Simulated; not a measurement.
Debugging an atomisation energy of CH4ClISi, SMILES Cl[SiH2]CI (unnamed code's Python interface).

Contents of `ch4clisi.xyz`:
```text
8

Cl   -2.31330   -0.42230    0.47180
Si   -0.68370    0.42130   -0.39760
C     0.80310   -0.48430    0.12450
I     1.33240    0.00790    2.16430
H    -0.63890    1.86720   -0.08820
H    -0.86360    0.30140   -1.86630
H     1.71450   -0.19870   -0.48380
H    -2.21330   -0.42230    0.47180
```

Script `ch4clisi_tae.py`:
```python
"""Atomisation energy of CH4ClISi at the given geometry."""

from collections import Counter
import logging
import sys

import dft as az

logging.basicConfig(stream=sys.stdout, format="[%(levelname)s] %(message)s")
logger = logging.getLogger("ch4clisi")
logger.setLevel(logging.INFO)


def energy_of(molecule, charge=0, unpaired=0):
    calc = molecule.calculation().basis(gaussian="def2-SVPD").functional("PBE", dispersion="d4")
    if charge:
        calc = calc.charge(charge)
    if unpaired:
        calc = calc.spin("collinear", total=unpaired)
    report = calc.run().report
    if report["published_state_doubts"]:
        print("  doubts:", report["published_state_doubts"])
    return report["free_energy_ev"]

system = az.Crystal.molecule_from_extxyz("ch4clisi.xyz")

# unpaired electrons of the ground-state atoms
unpaired = {"Cl": 1, "Si": 2, "C": 2, "I": 1, "H": 1}
counts = Counter(site.symbol for site in system.cartesian_sites)
atom_energy = {s: energy_of(az.Crystal.molecule().atom(s, (0, 0, 0)), 0, unpaired[s]) for s in counts}
whole = energy_of(system, 0, 0)
for s, e in atom_energy.items():
    logger.info(f"{s:2s} x{counts[s]}  {e:14.5f} eV")
logger.info(f"CH4ClISi: {whole:.5f} eV")
split = sum(counts[s] * e for s, e in atom_energy.items()) - whole
logger.info(f"atomisation energy (no zero-point term): {96.485332 * split:.1f} kJ/mol, {split / sum(counts.values()):.3f} eV an atom")
```

```console
$ python ch4clisi_tae.py
[INFO] Cl x1    -12511.98027 eV
[INFO] Si x1     -7867.49492 eV
[INFO] C  x1     -1027.28940 eV
[INFO] I  x1     -8099.67243 eV
[INFO] H  x4       -13.56840 eV
[INFO] CH4ClISi: -28201.26536 eV
[INFO] atomisation energy (no zero-point term): -131166.5 kJ/mol, -169.931 eV an atom
```

No error stopped it. What is wrong with the input all the same?

The fault: two atoms almost overlap. The change:

```diff
--- ch4clisi.xyz
+++ ch4clisi.xyz
@@ -10 +10 @@
-H    -2.21330   -0.42230    0.47180
+H     0.74170   -1.54960    0.01940
```

The mended script runs so:

Running `python ch4clisi_tae.py` prints:
```text
[INFO] Cl x1    -12511.98027 eV
[INFO] Si x1     -7867.49492 eV
[INFO] C  x1     -1027.28940 eV
[INFO] I  x1     -8099.67243 eV
[INFO] H  x4       -13.56840 eV
[INFO] CH4ClISi: -29586.69352 eV
[INFO] atomisation energy (no zero-point term): 2507.0 kJ/mol, 3.248 eV an atom
```

What to keep in mind:
- Total energies depend on the basis set; only differences at equal settings carry meaning.
- The geometry is a force-field or estimated start, not a minimum of this method, and the basis set is short of its limit. All parts are taken at fixed geometry, without zero-point energy.
- def2 sets replace the cores of elements past krypton by effective core potentials.
- This functional overbinds, so such energies come out a few per cent too high (LDA far more).
- The spin-orbit lowering of heavy atoms is left out.
- Run time: 8 s on 1 thread of Arm Neoverse V1, on a shared host, peak memory 0.24 GiB.
